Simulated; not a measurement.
# KScS2 (I-III-VI2 or I-V-VI2 ordering on rocksalt lattice): independent-particle optics

How does KScS2 (I-III-VI2 or I-V-VI2 ordering on rocksalt lattice) absorb light if electrons and holes don't interact? The runs, in order: optics with PBE on 6×6×4; optics with r2SCAN on 6×6×4; optics with LDA on 6×6×4.

Program: an electronic-structure code. Level of theory: plane waves, PAW; no local fields, no excitons. These are calculated values, not measurements.

1 further run of the same task is left out (it didn't finish).

## Step 1: The starting structure

It takes space group P4/mmm (No. 123, tetragonal). Conventional cell: a = 4.035 Å, b = 4.035 Å, c = 5.465 Å, α = 90.00°, β = 90.00°, γ = 90.00°. Around K (site symmetry 4/mmm) lie 6 S at 2.73 to 2.85 Å. Around S (site symmetry 4/mmm) lie 2 K at 2.73 Å and 4 Sc at 2.85 Å. Sc (site symmetry 4/mmm) is surrounded by 6 S at 2.73 to 2.85 Å. S (site symmetry 4/mmm) is surrounded by 2 Sc at 2.73 Å and 4 K at 2.85 Å.

Structure file:

```cif
data_structure
_symmetry_space_group_name_H-M 'P4/mmm'
_symmetry_Int_Tables_number 123
_cell_length_a 4.0353
_cell_length_b 4.0353
_cell_length_c 5.4655
_cell_angle_alpha 90.000
_cell_angle_beta 90.000
_cell_angle_gamma 90.000
_cell_volume 89.00
loop_
_atom_site_label
_atom_site_type_symbol
_atom_site_symmetry_multiplicity
_atom_site_Wyckoff_symbol
_atom_site_fract_x
_atom_site_fract_y
_atom_site_fract_z
_atom_site_occupancy
K1 K 1 a 0.00000 0.00000 0.00000 1
S1 S 1 b 0.00000 0.00000 0.50000 1
Sc1 Sc 1 d 0.50000 0.50000 0.50000 1
S2 S 1 c 0.50000 0.50000 0.00000 1
```

Cell and atoms come from an earlier r2SCAN relaxation.

## Step 2: Optics, PBE

File input.yaml:

```yaml
crystal:
  lattice:
    - [4.0352596641, 0.0, 0.0]
    - [0.0, 4.0352596641, 0.0]
    - [0.0, 0.0, 5.4654928633]
  atoms:
    - { symbol: K, position: [0.0, 0.0, 0.0] }
    - { symbol: S, position: [0.0, 0.0, 0.5] }
    - { symbol: Sc, position: [0.5, 0.5, 0.5] }
    - { symbol: S, position: [0.5, 0.5, 0.0] }
kpoints:
  mp_grid: { grid: [6, 6, 4] }
hamiltonian:
  xc: pbe
scf:
  occupations: { method: fermi_dirac, width: 0.02 }
output:
  optics: { e_range: [0, 12], de: 0.05, sigma: 0.1, bands: auto }
  write_density: true
  write_potential: true
  elf: true
  volumetric_format: npy
```

The run is started by

```
$ dft run input.yaml --threads 4 --pin off --max-ram 3686MiB --backend cpu --events-out ev --progress --plain --runs-dir out
```

What it wrote:

```text
Warning: RAYON_NUM_THREADS=4 ignored (pool sized by the plan → 4); use --threads N
Engine: dft, aarch64-unknown-linux-gnu
Pseudopotentials: kind: paw
Pseudopotential: K, paw, valence charge 9, recommended cutoff 420 eV (normal), K.paw
Pseudopotential: S, paw, valence charge 6, recommended cutoff 420 eV (normal), S.paw
Pseudopotential: Sc, paw, valence charge 11, recommended cutoff 420 eV (normal), Sc.paw
Functional definition: PBE
  parameter kappa = 0.804
  parameter beta = 0.06672455060314922
  exchange = pbe_x(kappa = kappa, mu = beta*pi^2/3)
  correlation = pbe_c(beta = beta)
Crystal: 4 atoms, lattice volume = 88.996 Å³
Basis set: ecut = 420 eV, 1739 PW (Γ)
Bands: 20, of which v1, the nominal top of the filled ones, is band 16 counted from 1 (15 counted from 0)
Symmetry: 16 space group operations
Space group: P4/mmm (ITA 123), of the structure as read, at distance tolerance 4.5e-5 Å
k-points: 30 of 144
Non-local potential: K, projectors of the file, l = 0: 3, l = 1: 2, l = 2: 2
Non-local potential: S, projectors of the file, l = 0: 2, l = 1: 2, l = 2: 2
Non-local potential: Sc, projectors of the file, l = 0: 3, l = 1: 2, l = 2: 3, l = 3: 1
PAW form: soft (Blöchl's): semilocal exchange-correlation on the pseudo side does not see the compensation charge
PAW one-centre angular grid: K, 110 points (default); XC on 64 Gauss nodes
PAW one-centre angular grid: S, 110 points (default); XC on 64 Gauss nodes
PAW one-centre angular grid: Sc, 590 points (default); XC on 64 Gauss nodes
Initial density: superposition of atomic densities (neutral atoms: chi_scale 0, normalization atom), corrected by the library's trained network
Initial wavefunctions: pseudopotential atomic-orbital guess
Functional: x = pbe(κ = 0.804, μ = 0.2195149727645171), c = pbe(β = 0.06672455060314922)
SCF iter   1: F=—  HF=-5482.710580 eV  |F-HF|=—  |Δ(HF+E_count)|=         —  Δρ=2.69e-3  dr2=6.54e-3  ethr=1.77e-3  ⟨swp⟩=6.0  Hψ=2858  notcnv=0
preconditioner: auto → Resta (q_TF=auto, 2.301 Å⁻¹)  ε∞=6.3  [insulator: Δε(μ)=0.067 eV  Ē_g=8.055 eV  σ=0.020 eV  W_gap=0.68  n_scr=20 (ndim 8)  ℏωp=18.5 eV  f_vac=0.000  D(μ)=0.33/eV (n_scr^D=0)  ε∞_Penn≈6.3]
SCF iter   2: F=—  HF=-5482.708604 eV  |F-HF|=—  |Δ(HF+E_count)|=   1.98e-3  Δρ=1.41e-3  dr2=2.18e-3  ethr=2.04e-5  ⟨swp⟩=2.0  Hψ=1038  notcnv=0
SCF iter   3: F=—  HF=-5482.707998 eV  |F-HF|=—  |Δ(HF+E_count)|=   6.06e-4  Δρ=2.51e-4  dr2=1.11e-4  ethr=6.81e-6  ⟨swp⟩=2.1  Hψ=1066  notcnv=0
SCF iter   4: F=—  HF=-5482.707987 eV  |F-HF|=—  |Δ(HF+E_count)|=   1.11e-5  Δρ=5.25e-5  dr2=2.35e-6  ethr=3.48e-7  ⟨swp⟩=2.0  Hψ=811  notcnv=0
SCF iter   5: F=—  HF=-5482.707984 eV  |F-HF|=—  |Δ(HF+E_count)|=   2.24e-6  Δρ=1.01e-5  dr2=1.17e-7  ethr=7.33e-9  ⟨swp⟩=2.5  Hψ=1009  notcnv=0
SCF iter   6: F=—  HF=-5482.707984 eV  |F-HF|=—  |Δ(HF+E_count)|=   5.72e-8  Δρ=2.57e-6  dr2=7.61e-9  ethr=3.66e-10  ⟨swp⟩=2.2  Hψ=804  notcnv=0
SCF iter   7: F=—  HF=-5482.707984 eV  |F-HF|=—  |Δ(HF+E_count)|=   6.05e-9  Δρ=6.28e-7  dr2=4.85e-10  ethr=2.38e-11  ⟨swp⟩=2.4  Hψ=1007  notcnv=0
SCF iter   8: F=—  HF=-5482.707984 eV  |F-HF|=—  |Δ(HF+E_count)|=  2.36e-10  Δρ=1.22e-7  dr2=1.33e-11  ethr=1.52e-12  ⟨swp⟩=2.1  Hψ=812  notcnv=0
SCF iter   9: F=-5482.707984 eV  HF=-5482.707984 eV  |F-HF|=0.00e0  |Δ(HF+E_count)|=  9.09e-12  Δρ=2.70e-8  dr2=7.23e-13  ethr=1.00e-12  ⟨swp⟩=2.0  Hψ=1201  notcnv=0
SCF 1 converged in 9 iterations: F = -5482.707984 eV  dr2 = 7.23e-13
NSCF: frozen V_eff on 30 k-points
Optics k sum: 0 of 30 k-points
[...]
WARN: output.optics: on 2 of the rows wanted, those up to 33.250 eV, the energy-loss function is not bounded in the bands left out, and is left empty along some axis. In full: what the bands over the 79 summed would add to eps1, eps2 and the energy-loss function is held between a lower and an upper bound (9 Lanczos steps). eps1, eps2 and their loss function (loss_summed_bands) are given on every row as the summed bands alone make them. Along an axis, on a row where the two bounds hold the loss function to about 1 % of the greater of itself and 0.5 % of |1/eps|, its cell (loss_completed) is given, with the completed eps1 and eps2 that it is formed of (a cell that is left empty reads nan in the table and null in the record). The two bounds hold it so along every axis on 238 of the 240 rows up to 12.000 eV; on the other 2, the lowest at 0.050 eV, those cells are left empty along some axis; the steps ended with no row wanted left that a further step could bound, as where the summed bands' own error is too great, or, of a sum inside the cells of its k-points, where these part, or are assumed to part, too far in what the bands left out add (a denser output.optics.nscf_kmesh narrows that). Under auto the run first worked up to 28.946 eV and, since the loss function's greatest value, with its upper flank down to half of it, did not stand under that energy, then up to 33.250 eV. The run works to bound the rows up to 33.250 eV and no higher ones: a peak of the loss function over that energy may be left empty with no warning. To have the run work for it, set output.optics.bands.spectra_wanted_up_to to a higher energy. perfect_screening_sum, loss_f_sum_n_eff and, beside carriers, perfect_screening_limit are those of loss_summed_bands: over the bounded function the two sums would run over rows that are not all bounded, and lack what the bands left out lay past the top of the energy grid. Bounded is said of the bands left out alone, which are those that the basis at basis.ecutwfc holds: it says nothing of that cutoff, of the k-point mesh, of what the sum inside its cells errs by (eps2_relative_error), of the factors of all_electron_strengths, nor of how far the SCF is converged. The bands left out are taken at the k-points, and what their mean over the points' cells stands off that by is in neither bound: the run's estimate of it, which the test of a row counts in, is 0.00 % of |eps| at the most among the values given; where the mean stood off by over 0.5 % the points' spread read 0.1 to 3 times that
SCF converged after 9 iterations
Free energy (F): -5482.707984 eV
Harris-Foulkes:  -5482.707984 eV  (|F-HF|=0.00e0)
Internal energy: -5482.707381 eV  (E = F + TS)
E sigma→0 (E₀):  -5482.707683 eV
Entropy (-TS):   -0.000603 eV (-0.151 meV/atom)
Fermi energy:    6.579018 eV
--- Per-component energies (eV) ---
  E_band       = -261.402652
  E_kinetic    = 730.712495
  E_local      = -1592.131900  (includes V_loc(G=0)·N_el)
  E_nonlocal   = 149.565013
  E_hartree    = 537.765716
  E_xc         = -435.814463
  E_vxc        = -471.698089  (∫ρ·V_xc dr)
  E_paw        = -2937.008758  (= ΣΔE_a)
  E_vpaw       = -153.381611  (= ΣTr[D̂ρ^β])
  E_aug_tail   = 0.000010  (compensation charges beyond the density's cutoff)
  E_ewald      = -1935.795493
  E_smearing   = -0.000603  (= −TS)
  E_closure    = -0.000000  (closes the sum)
  Σ components = -5482.707984   (vs F -5482.707984, Δ=0.00e0)
--- Band table (eV; the first three rows and the last of 30) ---
  k-point 0: bands = ["-44.1086", "-22.7050", "-22.7050", "-22.5319", "-21.2433", "-5.7333", "-5.1753", "-4.8397", "-4.8397", "-4.4869", "4.0872", "4.6644", "4.6644", "6.1762", "6.5524", "6.5524", "6.5987", "7.6152", "7.8857", "7.8857"]
  k-point 1: bands = ["-44.1086", "-22.7050", "-22.7050", "-22.5333", "-21.2419", "-6.2250", "-4.8380", "-4.8380", "-4.6315", "-4.3143", "3.7809", "4.6456", "4.6456", "5.1428", "6.2507", "6.2507", "6.6317", "7.6209", "8.3558", "8.3558"]
  k-point 2: bands = ["-44.1086", "-22.7049", "-22.7049", "-22.5346", "-21.2405", "-6.4822", "-4.8363", "-4.8363", "-4.4594", "-3.9895", "3.6114", "4.2789", "4.6271", "4.6271", "6.0421", "6.0421", "6.6658", "7.6267", "8.4794", "8.7496"]
  k-point 29: bands = ["-44.1065", "-22.7238", "-22.7238", "-22.5304", "-21.2100", "-6.2061", "-5.0762", "-5.0762", "-4.2520", "-3.8387", "3.2378", "3.2378", "3.8268", "4.7162", "5.2646", "5.2646", "8.4452", "8.4452", "8.4599", "8.5249"]
```

Wall time 96 s (4 threads of Arm Neoverse N1, shared host); peak memory 1 GiB.

From the head of optics.tsv:

```
# eps2_relative_error = 0.0004
# drude_weight_relative_error = 0.0106
# drude_damping_ev = 0e0
# drude_plasma_energy_squared_ev2(xx yy zz xy xz yz) = 0.032603 0.032603 0.011642 0.000000 0.000000 0.000000
# drude_plasma_energy_ev(xx yy zz) = 0.180562 0.180562 0.107900
# f_sum_n_eff(xx yy zz) = 24.420581 24.420581 24.427752 of n_electrons = 32.000000
# n_bands = 79
# n_bands_set_by = photon_energy
# valid_up_to_ev = 36.241298
```

The dielectric function from optics.tsv (yy equals xx), one row in 6 (narrow peaks fall between the rows):

```tsv
E (eV)	ε₂ xx	ε₂ zz	ε₁ xx	ε₁ zz
0.05	0.48	0.01	-4.17	8.44
0.35	0.09	0.03	8.09	13.35
0.65	0.09	0.04	8.61	14.55
0.95	0.11	0.09	9.35	17.75
1.25	0.82	9.67	10.69	24.23
1.55	2.87	17.45	11.70	11.19
1.85	6.35	13.34	11.83	6.80
2.15	8.67	12.21	7.87	5.45
2.45	7.42	10.51	5.29	3.76
2.75	6.15	11.62	4.58	2.06
3.05	6.90	8.96	3.88	-1.32
3.35	4.47	4.46	3.56	0.14
3.65	4.77	4.51	4.40	2.08
3.95	5.68	5.59	3.77	4.19
4.25	5.30	8.94	3.08	1.18
4.55	5.09	6.63	2.72	-2.24
4.85	4.88	3.69	2.78	-1.68
5.15	5.89	2.40	2.32	-0.51
5.45	4.77	2.34	0.64	0.55
5.75	3.36	2.47	0.47	0.85
6.05	2.44	2.22	1.12	1.00
6.35	2.25	2.03	2.29	1.43
6.65	3.27	2.32	2.27	1.98
6.95	2.74	2.78	1.95	1.84
7.25	2.80	2.73	3.00	1.37
7.55	3.81	2.15	3.20	1.89
7.85	4.40	3.29	2.23	2.15
8.15	4.26	2.71	1.78	0.81
8.45	4.31	1.59	1.43	1.46
8.75	4.27	1.34	1.42	2.54
9.05	4.09	1.82	0.58	3.91
9.35	3.92	4.93	0.84	5.24
9.65	4.06	5.37	0.67	3.87
9.95	4.76	9.41	0.14	0.46
10.25	3.83	5.64	-1.07	-1.68
10.55	3.24	4.42	-0.78	-1.98
10.85	2.71	3.13	-0.87	-2.18
11.15	2.60	2.43	-0.72	-1.10
11.45	2.60	2.64	-0.73	-1.10
11.75	2.21	2.19	-1.04	-1.25
```

Tallest peaks of ε₂ (mean of the periodic axes): 7.8 at 1.50 eV, 9.9 at 2.10 eV, 7.7 at 3.00 eV.

## Step 3: Optics, r2SCAN

Edit input.yaml of step 2 so:

```diff
@@ -13,3 +13,3 @@
 hamiltonian:
-  xc: pbe
+  xc: r2scan
 scf:
@@ -18,5 +18 @@
   optics: { e_range: [0, 12], de: 0.05, sigma: 0.1, bands: auto }
-  write_density: true
-  write_potential: true
-  elf: true
-  volumetric_format: npy
```

The run is started by

```
$ dft run input.yaml --threads 4 --pin off --max-ram 3686MiB --backend cpu --events-out ev --progress --plain --runs-dir out
```

What it wrote:

```text
Warning: RAYON_NUM_THREADS=4 ignored (pool sized by the plan → 4); use --threads N
Engine: dft, aarch64-unknown-linux-gnu
Pseudopotentials: kind: paw
Pseudopotential: K, paw, valence charge 9, recommended cutoff 500 eV (meta_gga), K.paw
Pseudopotential: S, paw, valence charge 6, recommended cutoff 500 eV (meta_gga), S.paw
Pseudopotential: Sc, paw, valence charge 11, recommended cutoff 500 eV (meta_gga), Sc.paw
Functional definition: r2SCAN
  parameter k0 = 0.174
  parameter k1 = 0.065
  parameter a1 = 4.9479
  exchange = r2scan_x(k0 = k0, k1 = k1, a1 = a1)
  correlation = r2scan_c
Crystal: 4 atoms, lattice volume = 88.996 Å³
Basis set: ecut = 500 eV, 2275 PW (Γ), exchange–correlation on 120×120×160 points (64 copies of the dense FFT grid, shifted against one another)
Bands: 20, of which v1, the nominal top of the filled ones, is band 16 counted from 1 (15 counted from 0)
Symmetry: 16 space group operations
Space group: P4/mmm (ITA 123), of the structure as read, at distance tolerance 4.5e-5 Å
k-points: 30 of 144
Non-local potential: K, projectors of the file, l = 0: 3, l = 1: 2, l = 2: 2
Non-local potential: S, projectors of the file, l = 0: 2, l = 1: 2, l = 2: 2
Non-local potential: Sc, projectors of the file, l = 0: 3, l = 1: 2, l = 2: 3, l = 3: 1
PAW form: soft (Blöchl's): semilocal exchange-correlation on the pseudo side does not see the compensation charge
PAW frozen core: K, regenerated for the run's functional (the file was generated under x = pbe(κ = 0.804, μ = 0.2195149727645171), c = pbe(β = 0.06672455060314922))
PAW frozen core: S, regenerated for the run's functional (the file was generated under x = pbe(κ = 0.804, μ = 0.2195149727645171), c = pbe(β = 0.06672455060314922))
PAW frozen core: Sc, regenerated for the run's functional (the file was generated under x = pbe(κ = 0.804, μ = 0.2195149727645171), c = pbe(β = 0.06672455060314922))
PAW one-centre angular grid: K, 302 points (default); XC on 160 Gauss nodes
PAW one-centre angular grid: S, 302 points (default); XC on 160 Gauss nodes
PAW one-centre angular grid: Sc, 590 points (default); XC on 160 Gauss nodes
Initial density: superposition of atomic densities (neutral atoms: chi_scale 0, normalization atom), corrected by the library's trained network
Initial wavefunctions: pseudopotential atomic-orbital guess
Functional: x = r2scan, c = r2scan; τ floored in thin density (d = 2e-4 eV/Å³)
SCF iter   1: F=—  HF=-5500.647920 eV  |F-HF|=—  |Δ(HF+E_count)|=         —  Δρ=1.12e-2  dr2=2.13e-1  dr2_τ=2.14e-2  ethr=1.77e-3  ⟨swp⟩=6.0  Hψ=3021  notcnv=0
preconditioner: auto → Resta (q_TF=auto, 2.301 Å⁻¹)  ε∞=5.3  [insulator: Δε(μ)=0.641 eV  Ē_g=8.916 eV  σ=0.020 eV  W_gap=1.00  n_scr=20 (ndim 8)  ℏωp=18.5 eV  f_vac=0.000  D(μ)=0.00/eV (n_scr^D=0)  ε∞_Penn≈5.3]
SCF iter   2: F=—  HF=-5500.652677 eV  |F-HF|=—  |Δ(HF+E_count)|=   4.76e-3  Δρ=3.47e-3  dr2=9.94e-3  dr2_τ=2.89e-3  ethr=6.67e-4  ⟨swp⟩=3.0  Hψ=1276  notcnv=0
SCF iter   3: F=—  HF=-5500.652390 eV  |F-HF|=—  |Δ(HF+E_count)|=   2.87e-4  Δρ=1.82e-3  dr2=3.34e-3  dr2_τ=1.13e-4  ethr=3.11e-5  ⟨swp⟩=2.6  Hψ=937  notcnv=0
SCF iter   4: F=—  HF=-5500.652100 eV  |F-HF|=—  |Δ(HF+E_count)|=   2.90e-4  Δρ=2.72e-4  dr2=1.02e-4  dr2_τ=6.84e-6  ethr=1.04e-5  ⟨swp⟩=2.0  Hψ=909  notcnv=0
SCF iter   5: F=—  HF=-5500.652116 eV  |F-HF|=—  |Δ(HF+E_count)|=   1.63e-5  Δρ=8.63e-5  dr2=1.25e-5  dr2_τ=6.90e-7  ethr=3.19e-7  ⟨swp⟩=2.3  Hψ=936  notcnv=0
SCF iter   6: F=—  HF=-5500.652120 eV  |F-HF|=—  |Δ(HF+E_count)|=   4.02e-6  Δρ=1.92e-5  dr2=4.30e-7  dr2_τ=2.46e-8  ethr=3.92e-8  ⟨swp⟩=2.1  Hψ=822  notcnv=0
SCF iter   7: F=—  HF=-5500.652118 eV  |F-HF|=—  |Δ(HF+E_count)|=   1.80e-6  Δρ=4.68e-6  dr2=2.61e-8  dr2_τ=5.20e-9  ethr=1.35e-9  ⟨swp⟩=2.0  Hψ=863  notcnv=0
SCF iter   8: F=—  HF=-5500.652118 eV  |F-HF|=—  |Δ(HF+E_count)|=  7.79e-10  Δρ=1.02e-6  dr2=7.90e-10  dr2_τ=1.53e-10  ethr=8.16e-11  ⟨swp⟩=2.1  Hψ=894  notcnv=0
SCF iter   9: F=—  HF=-5500.652118 eV  |F-HF|=—  |Δ(HF+E_count)|=  6.31e-10  Δρ=2.76e-7  dr2=7.00e-11  dr2_τ=1.05e-11  ethr=2.47e-12  ⟨swp⟩=2.0  Hψ=934  notcnv=0
SCF iter  10: F=-5500.652118 eV  HF=-5500.652118 eV  |F-HF|=1.82e-12  |Δ(HF+E_count)|=  4.37e-11  Δρ=4.73e-8  dr2=2.62e-12  dr2_τ=1.29e-13  ethr=1.00e-12  ⟨swp⟩=3.0  Hψ=1457  notcnv=0
SCF 1 converged in 10 iterations: F = -5500.652118 eV  dr2 = 2.62e-12
NSCF: frozen V_eff on 30 k-points
Optics k sum: 0 of 30 k-points
[...]
output.optics: what the bands over the 79 summed would add to eps1, eps2 and the energy-loss function is held between a lower and an upper bound (9 Lanczos steps). eps1, eps2 and their loss function (loss_summed_bands) are given on every row as the summed bands alone make them. Along an axis, on a row where the two bounds hold the loss function to about 1 % of the greater of itself and 0.5 % of |1/eps|, its cell (loss_completed) is given, with the completed eps1 and eps2 that it is formed of (a cell that is left empty reads nan in the table and null in the record). The two bounds hold it so along every axis on all 241 rows up to 12.000 eV. Under auto the run first worked up to 28.946 eV and, since the loss function's greatest value, with its upper flank down to half of it, did not stand under that energy, then up to 34.700 eV. The run works to bound the rows up to 34.700 eV and no higher ones: a peak of the loss function over that energy may be left empty with no warning. To have the run work for it, set output.optics.bands.spectra_wanted_up_to to a higher energy. perfect_screening_sum, loss_f_sum_n_eff and, beside carriers, perfect_screening_limit are those of loss_summed_bands: over the bounded function the two sums would run over rows that are not all bounded, and lack what the bands left out lay past the top of the energy grid. Bounded is said of the bands left out alone, which are those that the basis at basis.ecutwfc holds: it says nothing of that cutoff, of the k-point mesh, of what the sum inside its cells errs by (eps2_relative_error), of the factors of all_electron_strengths, nor of how far the SCF is converged. The bands left out are taken at the k-points, and what their mean over the points' cells stands off that by is in neither bound: the run's estimate of it, which the test of a row counts in, is 0.00 % of |eps| at the most among the values given; where the mean stood off by over 0.5 % the points' spread read 0.1 to 3 times that
SCF converged after 10 iterations
Free energy (F): -5500.652118 eV
Harris-Foulkes:  -5500.652118 eV  (|F-HF|=1.82e-12)
Internal energy: -5500.652106 eV  (E = F + TS)
E sigma→0 (E₀):  -5500.652112 eV
Entropy (-TS):   -0.000013 eV (-0.003 meV/atom)
Fermi energy:    6.520891 eV
--- Per-component energies (eV) ---
  E_band       = -285.866788
  E_kinetic    = 730.146464
  E_local      = -1586.196026  (includes V_loc(G=0)·N_el)
  E_nonlocal   = 147.615765
  E_hartree    = 534.212793
  E_xc         = -420.172855
  E_vxc        = -519.720592  (∫ρ·V_xc dr)
  E_paw        = -2969.808548  (= ΣΔE_a)
  E_vpaw       = -155.064365  (= ΣTr[D̂ρ^β])
  E_aug_tail   = 0.000005  (compensation charges beyond the density's cutoff)
  E_vtau       = 28.926395  (kinetic-family band-sum trace: ∫τ·v_τ [+ j·A + Jᵃ·Aᵃ] dr)
  E_ewald      = -1935.795493
  E_core_change = -0.654210  (= ΣΔE_core)
  E_smearing   = -0.000013  (= −TS)
  E_closure    = 0.000000  (closes the sum)
  Σ components = -5500.652118   (vs F -5500.652118, Δ=0.00e0)
--- Band table (eV; the first three rows and the last of 30) ---
  k-point 0: bands = ["-46.4908", "-24.0874", "-24.0874", "-23.9161", "-22.5411", "-6.4686", "-5.7153", "-5.3707", "-5.3707", "-5.1353", "3.8103", "4.3590", "4.3590", "5.9627", "6.3912", "6.3912", "6.6438", "7.6181", "7.9370", "7.9370"]
  k-point 1: bands = ["-46.4908", "-24.0874", "-24.0874", "-23.9175", "-22.5397", "-6.9263", "-5.3688", "-5.3688", "-5.2461", "-4.9143", "3.5061", "4.3398", "4.3398", "4.9344", "6.0999", "6.0999", "6.6764", "7.6235", "8.4029", "8.4029"]
  k-point 2: bands = ["-46.4908", "-24.0873", "-24.0873", "-23.9188", "-22.5382", "-7.1855", "-5.3669", "-5.3669", "-5.1027", "-4.5507", "3.3376", "4.0554", "4.3210", "4.3210", "5.8913", "5.8913", "6.7101", "7.6291", "8.6530", "8.8032"]
  k-point 29: bands = ["-46.4888", "-24.1056", "-24.1056", "-23.9149", "-22.5078", "-6.8918", "-5.6074", "-5.6074", "-4.8911", "-4.4033", "2.9021", "2.9021", "3.5471", "4.4898", "5.1045", "5.1045", "8.4985", "8.4985", "8.5109", "8.5883"]
```

It took 60 s on 4 threads of Arm Neoverse N1, shared host; peak memory 1.3 GiB.

From the head of optics.tsv:

```
# eps_inf(xx yy zz) = 7.104290 7.104290 10.890092
# eps_inf_bands = all
# eps_inf_summed_bands(xx yy zz) = 7.093687 7.093687 10.879506
# eps_inf_completed(xx yy zz) = 7.104290 7.104290 10.890092
# eps2_relative_error = 0.0011
# eps_inf_relative_error = 0.0037
# f_sum_n_eff(xx yy zz) = 25.644560 25.644560 25.645296 of n_electrons = 32.000000
# n_bands = 79
# n_bands_set_by = photon_energy
# valid_up_to_ev = 38.021399
# least_direct_gap_ev = 2.526280e-1 at k(fractional) = 0.000000 0.000000 0.000000, k_point = 0, channel = 0, bands = 15 16 (counted from 0)
```

The dielectric function from optics.tsv (yy equals xx), one row in 8 (narrow peaks fall between the rows):

```tsv
E (eV)	ε₂ xx	ε₂ zz	ε₁ xx	ε₁ zz
0.15	0.00	0.00	7.11	10.92
0.55	0.04	0.01	7.26	11.46
0.95	0.05	0.03	7.68	13.06
1.35	0.46	2.27	8.71	19.98
1.75	1.99	15.54	10.04	11.04
2.15	5.55	11.40	9.77	6.02
2.55	7.16	10.37	6.25	3.56
2.95	5.66	10.42	4.38	2.49
3.35	5.43	6.91	3.56	-1.51
3.75	3.97	3.52	3.93	1.64
4.15	4.43	4.06	4.21	3.38
4.55	4.93	8.35	3.26	1.85
4.95	4.56	5.41	2.65	-1.93
5.35	4.56	2.73	2.73	-1.01
5.75	4.57	1.67	1.01	0.36
6.15	3.11	1.98	0.67	1.32
6.55	2.07	1.94	1.47	1.41
6.95	2.48	1.93	2.74	2.04
7.35	2.75	2.59	1.90	2.04
7.75	2.30	2.64	3.01	1.56
8.15	3.65	2.14	3.51	2.11
8.55	4.45	3.53	2.20	1.55
8.95	4.23	1.72	1.61	1.17
9.35	4.12	1.22	1.48	2.44
9.75	3.64	1.73	0.98	4.54
10.15	4.07	4.79	0.85	3.67
10.55	4.20	8.83	0.49	2.67
10.95	3.93	5.18	-0.71	-1.56
11.35	3.02	3.97	-0.93	-1.45
11.75	2.45	2.42	-0.59	-1.34
```

Tallest peaks of ε₂ (mean of the periodic axes): 6.5 at 1.75 eV, 8.5 at 2.45 eV, 7.3 at 2.90 eV.

(Continued in part 2 of 2.)
